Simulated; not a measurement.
# Ca2Os2O7: the cost of one run

Computed with an electronic-structure code (DFT PBE+U (U_eff = 2 eV on Os 5d), scalar-relativistic, plane waves, PAW, unless a step's input says otherwise).

**1. The starting structure**

The structure is orthorhombic, space group Imma (No. 74). Conventional cell: a = 7.208 Å, b = 10.114 Å, c = 7.378 Å, α = 90.00°, β = 90.00°, γ = 90.00°. Around Ca (site symmetry 2/m) lie 6 O at 2.23 to 2.47 Å. Around Ca (site symmetry 2/m) lie 8 O at 2.39 to 2.70 Å. Around Os (site symmetry 2/m) lie 6 O at 1.92 to 1.95 Å. Os (site symmetry 2/m) is surrounded by 6 O at 1.94 to 1.95 Å. O (site symmetry mm2) is surrounded by 2 Os at 1.92 Å. O (site symmetry m) is surrounded by 1 Os at 1.94 Å and 3 Ca at 2.23 to 2.39 Å. Around O (site symmetry 1) lie 2 Os at 1.95 Å and 2 Ca at 2.47 to 2.70 Å.

As a file:

```xyz
22
Lattice="-3.6038 5.0568 3.6888 3.6038 -5.0568 3.6888 3.6038 5.0568 -3.6888" Properties=species:S:1:pos:R:3 pbc="T T T"
Ca    0.0000    0.0000    0.0000
Ca    0.0000    5.0568    0.0000
Ca    1.8019    2.5284   -1.8444
Ca    1.8019   -2.5284    1.8444
Os    1.8019    2.5284    1.8444
Os   -1.8019    2.5284    1.8444
Os    0.0000    0.0000    3.6888
Os    3.6038    0.0000    0.0000
O     0.0000    2.5284    1.1915
O     3.6038    2.5284    2.4973
O     3.6038   -0.9739    1.6821
O     0.0000    0.9739    5.3708
O     0.0000    6.0307    2.0067
O     3.6038    4.0828   -1.6821
O     1.4826    3.8765    3.2122
O     2.1212    6.2370   -0.4766
O     5.0864    1.1802    0.4766
O     2.1212    3.8765    0.4766
O     2.1212    1.1802    0.4766
O     1.4826   -1.1802    4.1653
O    -1.4826    3.8765    3.2122
O     1.4826    1.1802    3.2122
```

Starting moments: Os 3.00 μB.

**2. First run, at the start cell**

Contents of input.yaml:

```yaml
crystal:
  lattice:
    - [-3.6038, 5.05675, 3.68875]
    - [3.6038, -5.05675, 3.68875]
    - [3.6038, 5.05675, -3.68875]
  atoms:
    - { symbol: Ca, position: [0.0, 0.0, 0.0] }
    - { symbol: Ca, position: [0.5, 0.0, 0.5] }
    - { symbol: Ca, position: [0.0, 0.0, 0.5] }
    - { symbol: Ca, position: [0.0, 0.5, 0.0] }
    - { symbol: Os, position: [0.5, 0.5, 0.5], spin: 3.0 }
    - { symbol: Os, position: [0.5, 0.0, 0.0], spin: 3.0 }
    - { symbol: Os, position: [0.5, 0.5, 0.0], spin: 3.0 }
    - { symbol: Os, position: [0.0, 0.5, 0.5], spin: 3.0 }
    - { symbol: O, position: [0.4115, 0.1615, 0.25] }
    - { symbol: O, position: [0.5885, 0.8385, 0.75] }
    - { symbol: O, position: [0.1317, 0.728, 0.4037] }
    - { symbol: O, position: [0.8243, 0.728, 0.0963] }
    - { symbol: O, position: [0.8683, 0.272, 0.5963] }
    - { symbol: O, position: [0.1757, 0.272, 0.9037] }
    - { symbol: O, position: [0.8187, 0.6411, 0.589] }
    - { symbol: O, position: [0.5521, 0.2297, 0.911] }
    - { symbol: O, position: [0.1813, 0.7703, 0.8224] }
    - { symbol: O, position: [0.4479, 0.3589, 0.6776] }
    - { symbol: O, position: [0.1813, 0.3589, 0.411] }
    - { symbol: O, position: [0.4479, 0.7703, 0.089] }
    - { symbol: O, position: [0.8187, 0.2297, 0.1776] }
    - { symbol: O, position: [0.5521, 0.6411, 0.3224] }
basis:
  ecutwfc: 420
  ecutrho_ratio: 4
kpoints:
  mp_grid: { grid: [3, 3, 3] }
hamiltonian:
  xc: pbe
  hubbard: { sites: [{ species: Os, l: d, u_eff: 2.0 }] }
scf:
  occupations: { method: gaussian, width: 0.05 }
output:
  forces: true
  stress: true
  eigenvalues: true
  populations: true
  hubbard: { sites: [{ species: Os, l: d }] }
magnetization:
  spin_polarized: true
```

Launch:

```sh
> dft run input.yaml --threads 8 --pin off --max-ram 22528MiB --backend cpu --events-out ev --progress --plain --runs-dir out
```

Q: Estimate wall time and peak memory on 8 threads of Arm Neoverse N1, shared host.

About 4 min, with a peak of 2.7 GiB.
